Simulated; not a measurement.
# Rh: candidate structures, part 3 of 4

2 trial structures of Rh are relaxed, then compared.

DFT PBE, scalar-relativistic, plane waves, PAW.

**7. Rough relaxation on the coarse mesh (candidate B)**

The input, input.yaml:

```yaml
crystal:
  lattice:
    - [0.0, 2.5064467049, 2.5064467049]
    - [2.5064467049, 0.0, 2.5064467049]
    - [2.5064467049, 2.5064467049, 0.0]
  atoms:
    - { symbol: Rh, position: [0.5, 0.5, 0.5] }
    - { symbol: Rh, position: [0.75, 0.75, 0.75] }
basis:
  ecutwfc: 420
kpoints:
  mp_grid: { grid: [6, 6, 6] }
hamiltonian:
  xc: pbe
scf:
  occupations: { method: gaussian, width: 0.1 }
  lower_state_search: "off"
output:
  forces: true
  stress: true
  eigenvalues: true
relax:
  adjacent_minimum: "off"
  f_tol: 0.04
  max_steps: 70
  cell: { stress_tol: 0.4 }
```

Log:

```text
Warning: RAYON_NUM_THREADS=1 ignored (pool sized by the plan → 1); use --threads N
Engine: dft, x86_64-unknown-linux-gnu
Pseudopotentials: kind: paw
Pseudopotential: Rh, paw, valence charge 17, recommended cutoff 420 eV (normal), Rh.paw
Functional definition: PBE
  parameter kappa = 0.804
  parameter beta = 0.06672455060314922
  exchange = pbe_x(kappa = kappa, mu = beta*pi^2/3)
  correlation = pbe_c(beta = beta)
Crystal: 2 atoms, lattice volume = 31.492 Å³
Basis set: ecut = 420 eV, 609 PW (Γ), exchange–correlation on 48×48×48 points (8 copies of the dense FFT grid, shifted against one another)
Bands: 21, of which v1, the nominal top of the filled ones, is band 17 counted from 1 (16 counted from 0)
Symmetry: 48 space group operations
Space group: Fd-3m (ITA 227), of the structure as read, at distance tolerance 3.2e-5 Å
k-points: 16 of 216
Non-local potential: Rh, projectors of the file, l = 0: 3, l = 1: 2, l = 2: 2, l = 3: 1
PAW form: soft (Blöchl's): semilocal exchange-correlation on the pseudo side does not see the compensation charge
PAW one-centre angular grid: Rh, 590 points (default); XC on 64 Gauss nodes
Initial density: superposition of atomic densities (neutral atoms: chi_scale 0, normalization atom), corrected by the library's trained network
Initial wavefunctions: pseudopotential atomic-orbital guess
Functional: x = pbe(κ = 0.804, μ = 0.2195149727645171), c = pbe(β = 0.06672455060314922)
SCF iter   1: F=—  HF=-12801.774732 eV  |F-HF|=—  |Δ(HF+E_count)|=         —  Δρ=6.94e-3  dr2=1.25e-2  ethr=1.77e-3  ⟨swp⟩=5.6  Hψ=1509  notcnv=0
preconditioner: auto → none  [insulator: Δε(μ)=0.141 eV  Ē_g=7.913 eV  σ=0.100 eV  W_gap=0.68  n_scr=14 (ndim 8)  ℏωp=28.1 eV  f_vac=0.000  D(μ)=1.55/eV (n_scr^D=14)  ε∞_Penn≈13.6]
SCF iter   2: F=—  HF=-12801.772112 eV  |F-HF|=—  |Δ(HF+E_count)|=   2.62e-3  Δρ=1.89e-3  dr2=3.41e-4  ethr=3.69e-5  ⟨swp⟩=2.6  Hψ=687  notcnv=0
SCF iter   3: F=—  HF=-12801.772081 eV  |F-HF|=—  |Δ(HF+E_count)|=   3.06e-5  Δρ=8.60e-4  dr2=8.03e-5  ethr=1.00e-6  ⟨swp⟩=2.3  Hψ=484  notcnv=0
SCF iter   4: F=—  HF=-12801.772106 eV  |F-HF|=—  |Δ(HF+E_count)|=   2.49e-5  Δρ=4.22e-5  dr2=3.42e-7  ethr=2.36e-7  ⟨swp⟩=2.0  Hψ=471  notcnv=0
iter 5 did not close the SCF: its close was put off for the readings that it lacked (scf_convergence_deferred on its scf_iter line)
SCF iter   5: F=-12801.772107 eV  HF=-12801.772107 eV  |F-HF|=1.86e-9  |Δ(HF+E_count)|=   6.25e-7  Δρ=7.26e-6  dr2=3.61e-9  ethr=1.01e-9  ⟨swp⟩=2.0  Hψ=604  notcnv=0
SCF iter   6: F=-12801.772107 eV  HF=-12801.772107 eV  |F-HF|=2.55e-11  |Δ(HF+E_count)|=   1.11e-9  Δρ=6.24e-7  dr2=3.49e-11  ethr=1.06e-11  ⟨swp⟩=3.1  Hψ=1054  notcnv=0
SCF 1 converged in 6 iterations: F = -12801.772107 eV  dr2 = 3.49e-11
relax step   1: F+E_penalty+E_count = -12801.77210664 eV  Δ(F+E_penalty+E_count) = +0.000e0 eV  max|allowed force component| = 9.252e-18 eV/Å  Δτ_max = 0.0000 Å  P = +74.368 GPa  Ω = 31.492 Å³  (6 SCF iters, dr2 threshold 1.00e-7 eV, accepted)
Crystal: 2 atoms, lattice volume = 36.326 Å³
Basis set: ecut = 420 eV, 725 PW (Γ), exchange–correlation on 48×48×48 points (8 copies of the dense FFT grid, shifted against one another)
Initial density: handed on by an earlier stage of this run
Initial wavefunctions: those handed on with the density
iter 1 solved again at ethr=1.38e-5 eV; its pass at ethr=3.10e-3 eV (dr2=4.70e-3 eV) is discarded
SCF iter   1: F=—  HF=-12803.186664 eV  |F-HF|=—  |Δ(HF+E_count)|=         —  Δρ=7.12e-3  dr2=4.56e-3  ethr=1.38e-5  ⟨swp⟩=2.2  Hψ=2069  notcnv=0
preconditioner: auto → Kerker (q_TF=auto, 2.698 Å⁻¹)  [metal: Δε(μ)=0.129 eV  Ē_g=6.873 eV  σ=0.100 eV  W_gap=0.47  n_scr=14 (ndim 8)  ℏωp=26.1 eV  f_vac=0.000  D(μ)=2.39/eV (n_scr^D=26)]
SCF iter   2: F=—  HF=-12803.189142 eV  |F-HF|=—  |Δ(HF+E_count)|=   2.48e-3  Δρ=4.00e-3  dr2=1.76e-3  ethr=1.34e-5  ⟨swp⟩=1.0  Hψ=336  notcnv=0
SCF iter   3: F=—  HF=-12803.190195 eV  |F-HF|=—  |Δ(HF+E_count)|=   1.05e-3  Δρ=4.61e-4  dr2=7.85e-5  ethr=5.17e-6  ⟨swp⟩=2.2  Hψ=447  notcnv=0
SCF iter   4: F=—  HF=-12803.190177 eV  |F-HF|=—  |Δ(HF+E_count)|=   1.80e-5  Δρ=1.28e-4  dr2=7.34e-6  ethr=2.31e-7  ⟨swp⟩=2.4  Hψ=579  notcnv=0
SCF iter   5: F=—  HF=-12803.190178 eV  |F-HF|=—  |Δ(HF+E_count)|=   7.60e-7  Δρ=4.79e-5  dr2=6.41e-7  ethr=2.16e-8  ⟨swp⟩=2.0  Hψ=478  notcnv=0
SCF iter   6: F=-12803.190178 eV  HF=-12803.190178 eV  |F-HF|=2.90e-8  |Δ(HF+E_count)|=   2.63e-7  Δρ=1.10e-5  dr2=5.10e-8  ethr=5.88e-10  ⟨swp⟩=5.0  Hψ=1358  notcnv=0
SCF 2 converged in 6 iterations: F = -12803.190178 eV  dr2 = 5.10e-8
relax step   2: F+E_penalty+E_count = -12803.19017838 eV  Δ(F+E_penalty+E_count) = -1.418e0 eV  max|allowed force component| = 1.850e-17 eV/Å  Δτ_max = 0.0000 Å  P = +25.578 GPa  Ω = 36.326 Å³  energy of the carried Pulay correction = -3.887e-3 eV  (6 SCF iters, dr2 threshold 2.00e-7 eV, accepted)
Crystal: 2 atoms, lattice volume = 39.497 Å³
Basis set: ecut = 420 eV, 749 PW (Γ), exchange–correlation on 48×48×48 points (8 copies of the dense FFT grid, shifted against one another)
iter 1 solved again at ethr=1.63e-5 eV; its pass at ethr=3.10e-3 eV (dr2=5.53e-3 eV) is discarded
SCF iter   1: F=—  HF=-12803.503671 eV  |F-HF|=—  |Δ(HF+E_count)|=         —  Δρ=4.83e-3  dr2=5.95e-3  ethr=1.63e-5  ⟨swp⟩=1.4  Hψ=1928  notcnv=0
preconditioner: auto → none  [insulator: Δε(μ)=0.105 eV  Ē_g=6.315 eV  σ=0.100 eV  W_gap=0.52  n_scr=14 (ndim 8)  ℏωp=25.1 eV  f_vac=0.004  D(μ)=3.13/eV (n_scr^D=26)  ε∞_Penn≈16.8]
SCF iter   2: F=—  HF=-12803.503416 eV  |F-HF|=—  |Δ(HF+E_count)|=   2.55e-4  Δρ=2.15e-3  dr2=6.85e-4  ethr=1.63e-5  ⟨swp⟩=2.2  Hψ=460  notcnv=0
SCF iter   3: F=—  HF=-12803.503603 eV  |F-HF|=—  |Δ(HF+E_count)|=   1.87e-4  Δρ=4.63e-4  dr2=5.75e-5  ethr=2.01e-6  ⟨swp⟩=1.5  Hψ=405  notcnv=0
SCF iter   4: F=—  HF=-12803.503589 eV  |F-HF|=—  |Δ(HF+E_count)|=   1.37e-5  Δρ=5.42e-5  dr2=3.10e-7  ethr=1.69e-7  ⟨swp⟩=2.0  Hψ=477  notcnv=0
iter 5 did not close the SCF: its close was put off for the readings that it lacked (scf_convergence_deferred on its scf_iter line)
SCF iter   5: F=-12803.503589 eV  HF=-12803.503589 eV  |F-HF|=3.17e-10  |Δ(HF+E_count)|=   2.82e-7  Δρ=3.47e-6  dr2=1.32e-9  ethr=9.13e-10  ⟨swp⟩=2.5  Hψ=585  notcnv=0
SCF iter   6: F=-12803.503589 eV  HF=-12803.503589 eV  |F-HF|=7.28e-12  |Δ(HF+E_count)|=  6.80e-10  Δρ=4.97e-7  dr2=4.68e-11  ethr=3.89e-12  ⟨swp⟩=1.1  Hψ=949  notcnv=0
SCF 3 converged in 6 iterations: F = -12803.503589 eV  dr2 = 4.68e-11
relax step   3: F+E_penalty+E_count = -12803.50358926 eV  Δ(F+E_penalty+E_count) = -3.134e-1 eV  max|allowed force component| = 3.412e-17 eV/Å  Δτ_max = 0.0000 Å  P = +7.618 GPa  Ω = 39.497 Å³  energy of the carried Pulay correction = -6.151e-3 eV  (6 SCF iters, dr2 threshold 2.00e-7 eV, accepted)
Crystal: 2 atoms, lattice volume = 41.610 Å³
Basis set: ecut = 420 eV, 869 PW (Γ), exchange–correlation on 48×48×48 points (8 copies of the dense FFT grid, shifted against one another)
iter 1 solved again at ethr=1.92e-5 eV; its pass at ethr=3.10e-3 eV (dr2=6.51e-3 eV) is discarded
SCF iter   1: F=—  HF=-12803.545995 eV  |F-HF|=—  |Δ(HF+E_count)|=         —  Δρ=4.12e-3  dr2=6.86e-3  ethr=1.92e-5  ⟨swp⟩=1.0  Hψ=1772  notcnv=0
preconditioner: auto → LDOS  [metal: Δε(μ)=0.075 eV  Ē_g=5.987 eV  σ=0.100 eV  W_gap=0.40  n_scr=14 (ndim 8)  ℏωp=24.4 eV  f_vac=0.011  D(μ)=3.89/eV (n_scr^D=58)  β→1.0]
SCF iter   2: F=—  HF=-12803.544998 eV  |F-HF|=—  |Δ(HF+E_count)|=   9.97e-4  Δρ=1.91e-3  dr2=9.60e-4  ethr=1.92e-5  ⟨swp⟩=2.0  Hψ=480  notcnv=0
preconditioner: auto → Kerker (q_TF=auto, 2.638 Å⁻¹)  [metal: Δε(μ)=0.085 eV  Ē_g=5.978 eV  σ=0.100 eV  W_gap=0.45  n_scr=14 (ndim 8)  ℏωp=24.4 eV  f_vac=0.007  D(μ)=3.64/eV (n_scr^D=58)  β→0.5]
SCF iter   3: F=—  HF=-12803.544901 eV  |F-HF|=—  |Δ(HF+E_count)|=   9.74e-5  Δρ=5.38e-4  dr2=1.33e-4  ethr=2.82e-6  ⟨swp⟩=2.2  Hψ=512  notcnv=0
SCF iter   4: F=—  HF=-12803.544905 eV  |F-HF|=—  |Δ(HF+E_count)|=   4.09e-6  Δρ=1.68e-4  dr2=2.15e-5  ethr=3.90e-7  ⟨swp⟩=1.1  Hψ=338  notcnv=0
SCF iter   5: F=—  HF=-12803.544906 eV  |F-HF|=—  |Δ(HF+E_count)|=   1.38e-6  Δρ=4.08e-5  dr2=6.60e-7  ethr=6.32e-8  ⟨swp⟩=2.1  Hψ=452  notcnv=0
SCF iter   6: F=-12803.544907 eV  HF=-12803.544907 eV  |F-HF|=5.15e-8  |Δ(HF+E_count)|=   6.28e-7  Δρ=1.03e-5  dr2=3.09e-8  ethr=5.88e-10  ⟨swp⟩=5.0  Hψ=1339  notcnv=0
SCF 4 converged in 6 iterations: F = -12803.544907 eV  dr2 = 3.09e-8
relax step   4: F+E_penalty+E_count = -12803.54490687 eV  Δ(F+E_penalty+E_count) = -4.132e-2 eV  max|allowed force component| = 2.429e-17 eV/Å  Δτ_max = 0.0000 Å  P = -0.762 GPa  Ω = 41.610 Å³  energy of the carried Pulay correction = -7.553e-3 eV  (6 SCF iters, dr2 threshold 2.00e-7 eV, accepted)
Crystal: 2 atoms, lattice volume = 41.394 Å³
iter 1 solved again at ethr=1.55e-7 eV; its pass at ethr=3.10e-3 eV (dr2=5.27e-5 eV) is discarded
SCF iter   1: F=—  HF=-12803.545590 eV  |F-HF|=—  |Δ(HF+E_count)|=         —  Δρ=4.50e-4  dr2=8.43e-5  ethr=1.55e-7  ⟨swp⟩=2.0  Hψ=1684  notcnv=0
preconditioner: auto → LDOS  [metal: Δε(μ)=0.087 eV  Ē_g=6.009 eV  σ=0.100 eV  W_gap=0.45  n_scr=14 (ndim 8)  ℏωp=24.5 eV  f_vac=0.011  D(μ)=3.60/eV (n_scr^D=58)  β→1.0]
SCF iter   2: F=—  HF=-12803.545566 eV  |F-HF|=—  |Δ(HF+E_count)|=   2.43e-5  Δρ=2.11e-4  dr2=1.13e-5  ethr=1.55e-7  ⟨swp⟩=2.7  Hψ=608  notcnv=0
SCF iter   3: F=—  HF=-12803.545566 eV  |F-HF|=—  |Δ(HF+E_count)|=   1.65e-7  Δρ=7.75e-5  dr2=2.82e-6  ethr=3.33e-8  ⟨swp⟩=2.0  Hψ=579  notcnv=0
SCF iter   4: F=—  HF=-12803.545565 eV  |F-HF|=—  |Δ(HF+E_count)|=   5.05e-7  Δρ=2.63e-5  dr2=3.67e-7  ethr=8.29e-9  ⟨swp⟩=2.1  Hψ=471  notcnv=0
SCF iter   5: F=-12803.545565 eV  HF=-12803.545565 eV  |F-HF|=6.61e-9  |Δ(HF+E_count)|=   6.76e-8  Δρ=4.26e-6  dr2=9.74e-9  ethr=5.88e-10  ⟨swp⟩=4.0  Hψ=1087  notcnv=0
SCF 5 converged in 5 iterations: F = -12803.545565 eV  dr2 = 9.74e-9
relax step   5: F+E_penalty+E_count = -12803.54556504 eV  Δ(F+E_penalty+E_count) = -6.582e-4 eV  max|allowed force component| = 3.990e-17 eV/Å  Δτ_max = 0.0000 Å  P = -0.005 GPa  Ω = 41.394 Å³  energy of the carried Pulay correction = -7.413e-3 eV  (5 SCF iters, dr2 threshold 2.00e-7 eV, accepted)
Basis set: ecut = 420 eV, 869 PW (Γ), exchange–correlation on 54×54×54 points (8 copies of the dense FFT grid, shifted against one another)
Initial wavefunctions: pseudopotential atomic-orbital guess (no wavefunctions were taken with the density)
iter 1 solved again at ethr=1.56e-6 eV; its pass at ethr=3.10e-3 eV (dr2=5.32e-4 eV) is discarded
SCF iter   1: F=—  HF=-12803.543234 eV  |F-HF|=—  |Δ(HF+E_count)|=         —  Δρ=3.27e-3  dr2=3.22e-4  ethr=1.56e-6  ⟨swp⟩=3.0  Hψ=2243  notcnv=0
preconditioner: auto → Kerker (q_TF=auto, 2.640 Å⁻¹)  [metal: Δε(μ)=0.083 eV  Ē_g=6.009 eV  σ=0.100 eV  W_gap=0.44  n_scr=14 (ndim 8)  ℏωp=24.5 eV  f_vac=0.010  D(μ)=3.68/eV (n_scr^D=58)]
SCF iter   2: F=—  HF=-12803.562122 eV  |F-HF|=—  |Δ(HF+E_count)|=   1.89e-2  Δρ=1.64e-3  dr2=4.32e-5  ethr=9.47e-7  ⟨swp⟩=2.0  Hψ=474  notcnv=0
SCF iter   3: F=—  HF=-12803.567290 eV  |F-HF|=—  |Δ(HF+E_count)|=   5.17e-3  Δρ=6.58e-4  dr2=1.86e-5  ethr=1.27e-7  ⟨swp⟩=2.0  Hψ=447  notcnv=0
SCF iter   4: F=—  HF=-12803.568173 eV  |F-HF|=—  |Δ(HF+E_count)|=   8.83e-4  Δρ=3.35e-5  dr2=7.79e-7  ethr=5.47e-8  ⟨swp⟩=2.4  Hψ=462  notcnv=0
SCF iter   5: F=—  HF=-12803.568168 eV  |F-HF|=—  |Δ(HF+E_count)|=   4.69e-6  Δρ=1.26e-5  dr2=1.10e-7  ethr=2.29e-9  ⟨swp⟩=1.8  Hψ=477  notcnv=0
SCF iter   6: F=—  HF=-12803.568168 eV  |F-HF|=—  |Δ(HF+E_count)|=   4.61e-8  Δρ=4.01e-6  dr2=9.75e-9  ethr=3.23e-10  ⟨swp⟩=2.2  Hψ=444  notcnv=0
SCF iter   7: F=-12803.568168 eV  HF=-12803.568168 eV  |F-HF|=1.04e-10  |Δ(HF+E_count)|=   1.78e-9  Δρ=5.09e-7  dr2=1.02e-10  ethr=3.76e-12  ⟨swp⟩=4.6  Hψ=1111  notcnv=0
SCF 6 converged in 7 iterations: F = -12803.568168 eV  dr2 = 1.02e-10
relax step   6: F+E_penalty+E_count = -12803.56816794 eV  Δ(F+E_penalty+E_count) = -2.260e-2 eV  max|allowed force component| = 3.412e-17 eV/Å  Δτ_max = 0.0000 Å  P = +1.016 GPa  Ω = 41.394 Å³  stress off target by 1.02e0 GPa  SCF on the basis re-selected at this cell (its energy is not comparable with the rows above)  (7 SCF iters)
basis re-selected at this cell: Δ(F+E_penalty+E_count) = -2.260e-2 eV, ΔP = +1.021 GPa vs the last step (what re-selecting the basis moved, of the pressure what is left beyond the Pulay correction that the steps carried, after the strain that the cell walked since its last selection, with what the two solves' SCF thresholds leave and, on support functions, any second-order correction that the steps lacked; it is no measure of the basis error at this ecutwfc). The dense FFT grid was sized anew with the basis: this SCF ran on 27×27×27 points, the steps before it on 24×24×24, so part of this shift can come from that change (see relax.cell in the input reference). This SCF's stress stands 1.02e0 GPa from its target on what of the cell is left free (relax.cell.stress_tol is 4.00e-1 GPa) and its largest allowed force component is 3.41e-17 eV/Å (relax.f_tol is 4.00e-2 eV/Å): not within both, so this SCF does not close the relaxation
Crystal: 2 atoms, lattice volume = 41.683 Å³
iter 1 solved again at ethr=2.65e-7 eV; its pass at ethr=3.10e-3 eV (dr2=9.02e-5 eV) is discarded
SCF iter   1: F=—  HF=-12803.569054 eV  |F-HF|=—  |Δ(HF+E_count)|=         —  Δρ=6.04e-4  dr2=1.62e-4  ethr=2.65e-7  ⟨swp⟩=2.1  Hψ=1737  notcnv=0
eigensolver tolerance schedule calibrated: the retry pair's looser diagonalisation under-reported the residual by θ = 0.44 (0.11/decade); ethr = c·dr2/N_el runs at the constant in force after the calibration composes with the one it found (an armed cap, an earlier calibration), c = 8.4e-2
preconditioner: auto → LDOS  [metal: Δε(μ)=0.080 eV  Ē_g=5.966 eV  σ=0.100 eV  W_gap=0.42  n_scr=14 (ndim 8)  ℏωp=24.4 eV  f_vac=0.011  D(μ)=3.75/eV (n_scr^D=58)  β→1.0]
SCF iter   2: F=—  HF=-12803.569029 eV  |F-HF|=—  |Δ(HF+E_count)|=   2.49e-5  Δρ=3.57e-4  dr2=3.55e-5  ethr=2.65e-7  ⟨swp⟩=2.0  Hψ=568  notcnv=0
SCF iter   3: F=—  HF=-12803.569025 eV  |F-HF|=—  |Δ(HF+E_count)|=   4.20e-6  Δρ=9.84e-5  dr2=5.01e-6  ethr=8.75e-8  ⟨swp⟩=2.0  Hψ=581  notcnv=0
SCF iter   4: F=—  HF=-12803.569024 eV  |F-HF|=—  |Δ(HF+E_count)|=   8.17e-7  Δρ=2.59e-5  dr2=4.16e-7  ethr=1.24e-8  ⟨swp⟩=2.2  Hψ=458  notcnv=0
SCF iter   5: F=-12803.569024 eV  HF=-12803.569024 eV  |F-HF|=1.15e-9  |Δ(HF+E_count)|=   4.45e-8  Δρ=2.91e-6  dr2=4.56e-9  ethr=4.94e-10  ⟨swp⟩=4.0  Hψ=1089  notcnv=0
SCF 7 converged in 5 iterations: F = -12803.569024 eV  dr2 = 4.56e-9
relax step   7: F+E_penalty+E_count = -12803.56902392 eV  Δ(F+E_penalty+E_count) = -8.560e-4 eV  max|allowed force component| = 3.123e-17 eV/Å  Δτ_max = 0.0000 Å  P = +0.109 GPa  Ω = 41.683 Å³  energy of the carried Pulay correction = -1.513e-4 eV  (5 SCF iters, dr2 threshold 2.00e-7 eV, accepted)
iter 1 solved again at ethr=3.35e-7 eV; its pass at ethr=3.10e-3 eV (dr2=1.14e-4 eV) is discarded
SCF iter   1: F=—  HF=-12803.569217 eV  |F-HF|=—  |Δ(HF+E_count)|=         —  Δρ=2.29e-5  dr2=3.69e-8  ethr=3.35e-7  ⟨swp⟩=3.0  Hψ=2258  notcnv=0
eigensolver tolerance schedule: the retry pair's looser diagonalisation over-reported the residual by 3082.27 of it (diagonalisation noise at 0.50 of the residual, at the tolerance the schedule requests for it); recorded, not acted on — ethr = c·dr2/N_el stays at c = 1.0e-1
preconditioner: auto → LDOS  [metal: Δε(μ)=0.081 eV  Ē_g=5.964 eV  σ=0.100 eV  W_gap=0.43  n_scr=14 (ndim 8)  ℏωp=24.4 eV  f_vac=0.011  D(μ)=3.72/eV (n_scr^D=58)  β→1.0]
SCF iter   2: F=—  HF=-12803.569213 eV  |F-HF|=—  |Δ(HF+E_count)|=   4.44e-6  Δρ=8.15e-6  dr2=1.94e-8  ethr=1.09e-10  ⟨swp⟩=2.2  Hψ=617  notcnv=0
SCF iter   3: F=-12803.569213 eV  HF=-12803.569213 eV  |F-HF|=1.00e-10  |Δ(HF+E_count)|=   4.81e-9  Δρ=1.32e-6  dr2=5.00e-10  ethr=3.76e-12  ⟨swp⟩=3.6  Hψ=1551  notcnv=0
SCF 8 converged in 3 iterations: F = -12803.569213 eV  dr2 = 5.00e-10
relax step   8: F+E_penalty+E_count = -12803.56921270 eV  Δ(F+E_penalty+E_count) = -1.888e-4 eV  max|allowed force component| = 2.776e-17 eV/Å  Δτ_max = 0.0000 Å  P = +0.099 GPa  Ω = 41.683 Å³  stress off target by 9.94e-2 GPa  SCF on the basis re-selected at this cell (its energy is not comparable with the rows above)  (3 SCF iters)
basis re-selected at this cell: Δ(F+E_penalty+E_count) = -1.888e-4 eV, ΔP = -0.009 GPa vs the last step (what re-selecting the basis moved, of the pressure what is left beyond the Pulay correction that the steps carried, after the strain that the cell walked since its last selection, with what the two solves' SCF thresholds leave and, on support functions, any second-order correction that the steps lacked; it is no measure of the basis error at this ecutwfc). This SCF's stress stands 9.94e-2 GPa from its target on what of the cell is left free (relax.cell.stress_tol is 4.00e-1 GPa) and its largest allowed force component is 2.78e-17 eV/Å (relax.f_tol is 4.00e-2 eV/Å): within both
SCF converged after 3 iterations
Free energy (F): -12803.569213 eV
Harris-Foulkes:  -12803.569213 eV  (|F-HF|=1.00e-10)
Internal energy: -12803.550632 eV  (E = F + TS)
E sigma→0 (E₀):  -12803.559922 eV
Entropy (-TS):   -0.018581 eV (-9.290 meV/atom)
Fermi energy:    13.246702 eV
--- Per-component energies (eV) ---
  E_band       = -479.335393
  E_kinetic    = 1142.920773
  E_local      = -4703.950680  (includes V_loc(G=0)·N_el)
  E_nonlocal   = 713.426446
  E_hartree    = 1732.491343
  E_xc         = -440.284540
  E_vxc        = -552.253061  (∫ρ·V_xc dr)
  E_paw        = -7175.223466  (= ΣΔE_a)
  E_vpaw       = -544.463853  (= ΣTr[D̂ρ^β])
  E_aug_tail   = 0.001758  (compensation charges beyond the density's cutoff)
  E_ewald      = -4072.932266
  E_smearing   = -0.018581  (= −TS)
  E_closure    = -0.000000  (closes the sum)
  Σ components = -12803.569213   (vs F -12803.569213, Δ=0.00e0)
--- Forces (eV/Å), atoms counted from 1 ---
  atom   1  Rh    -0.00000000    -0.00000000    -0.00000000
  atom   2  Rh     0.00000000     0.00000000     0.00000000
  max |Σ_I F_I| component: 9.25e-18 eV/Å
--- Stress (GPa, compression-positive) ---
        0.099383       0.000000      -0.000000
        0.000000       0.099383       0.000000
       -0.000000       0.000000       0.099383
  P = ⅓ Tr σ = 0.0994 GPa (0.994 kbar)
--- Band table (eV; the first three rows and the last of 16) ---
  k-point 0: bands = ["-65.7566", "-65.4394", "-33.8125", "-33.8125", "-33.8125", "-33.1942", "-33.1942", "-33.1942", "7.6931", "9.0453", "9.0453", "9.3837", "9.3837", "9.3837", "11.8604", "11.8604", "11.8604", "13.6491", "13.6491", "25.8397", "26.0268"]
  k-point 1: bands = ["-65.7411", "-65.4553", "-33.8297", "-33.8297", "-33.8070", "-33.2009", "-33.1765", "-33.1765", "8.1439", "8.8791", "8.8791", "9.3995", "9.6698", "9.6698", "11.6209", "11.8275", "11.8275", "13.6376", "13.6376", "21.8595", "24.6917"]
  k-point 2: bands = ["-65.7034", "-65.4937", "-33.8615", "-33.8615", "-33.7962", "-33.2142", "-33.1437", "-33.1437", "8.9251", "8.9251", "8.9501", "9.6179", "9.6876", "9.6876", "11.5607", "12.0525", "12.0525", "13.5148", "13.5148", "17.7042", "23.3067"]
  k-point 15: bands = ["-65.5990", "-65.5990", "-33.9417", "-33.9417", "-33.5058", "-33.5058", "-33.0631", "-33.0631", "8.4685", "8.4685", "9.6644", "9.6644", "10.7937", "10.7937", "11.1535", "11.1535", "13.8531", "13.8531", "15.7978", "15.7978", "17.1908"]
--- Relaxed structure (6 steps of the walk, 6 accepted, 2 SCFs on fresh bases) ---
  F+E_penalty+E_count = -12803.56921270 eV   max|allowed force component| = 2.776e-17 eV/Å   (the final SCF, on the basis selected at the relaxed cell)
  cell:  # Å, volume = 41.6830 Å³
    - [1.2547361654367033e-33, 2.751966564122186, 2.751966564122186]
    - [2.751966564122186, 1.4999493398474749e-33, 2.751966564122186]
    - [2.751966564122186, 2.751966564122186, 7.961518801399357e-35]
  atoms:
    - { symbol: Rh, position: [0.5, 0.5, 0.5] }
    - { symbol: Rh, position: [0.75, 0.75, 0.75] }
```

Wall time 4.6 s (1 thread of an x86-64 CPU, shared host); peak memory 0.42 GiB.

Relaxation path:

| step | energy from step 1 (eV/cell) | largest force component (eV/Å) | pressure (GPa) | volume (Å³) |
| --- | --- | --- | --- | --- |
| 1 | 0.0000 | 0.0000 | 74.37 | 31.49 |
| 2 | -1.4181 | 0.0000 | 25.58 | 36.33 |
| 3 | -1.7315 | 0.0000 | 7.62 | 39.50 |
| 4 | -1.7728 | 0.0000 | -0.76 | 41.61 |
| 5 | -1.7735 | 0.0000 | -0.01 | 41.39 |
| 6 | -1.7961 | 0.0000 | 1.02 | 41.39 |
| 7 | -1.7969 | 0.0000 | 0.11 | 41.68 |
| 8 | -1.7971 | 0.0000 | 0.10 | 41.68 |

Step 1 is the start. Steps 6, 8 each repeat the geometry before them on a plane-wave basis chosen anew, so the energy can jump there without any move.

Lengths and angles in the start's conventional setting:

|  | before | after | change |
| --- | --- | --- | --- |
| a (Å) | 5.013 | 5.504 | +9.8 % |
| b (Å) | 5.013 | 5.504 | +9.8 % |
| c (Å) | 5.013 | 5.504 | +9.8 % |
| volume (Å³/atom) | 15.75 | 20.84 | +32.4 % |
| shortest distance (Å) | 2.171 | 2.383 | +9.8 % |
| space group (0.01 Å) | Fd-3m | Fd-3m | same |

The run keeps the 48 symmetry operations of the start, so it could not have lowered the symmetry.

(Continued in part 4 of 4.)
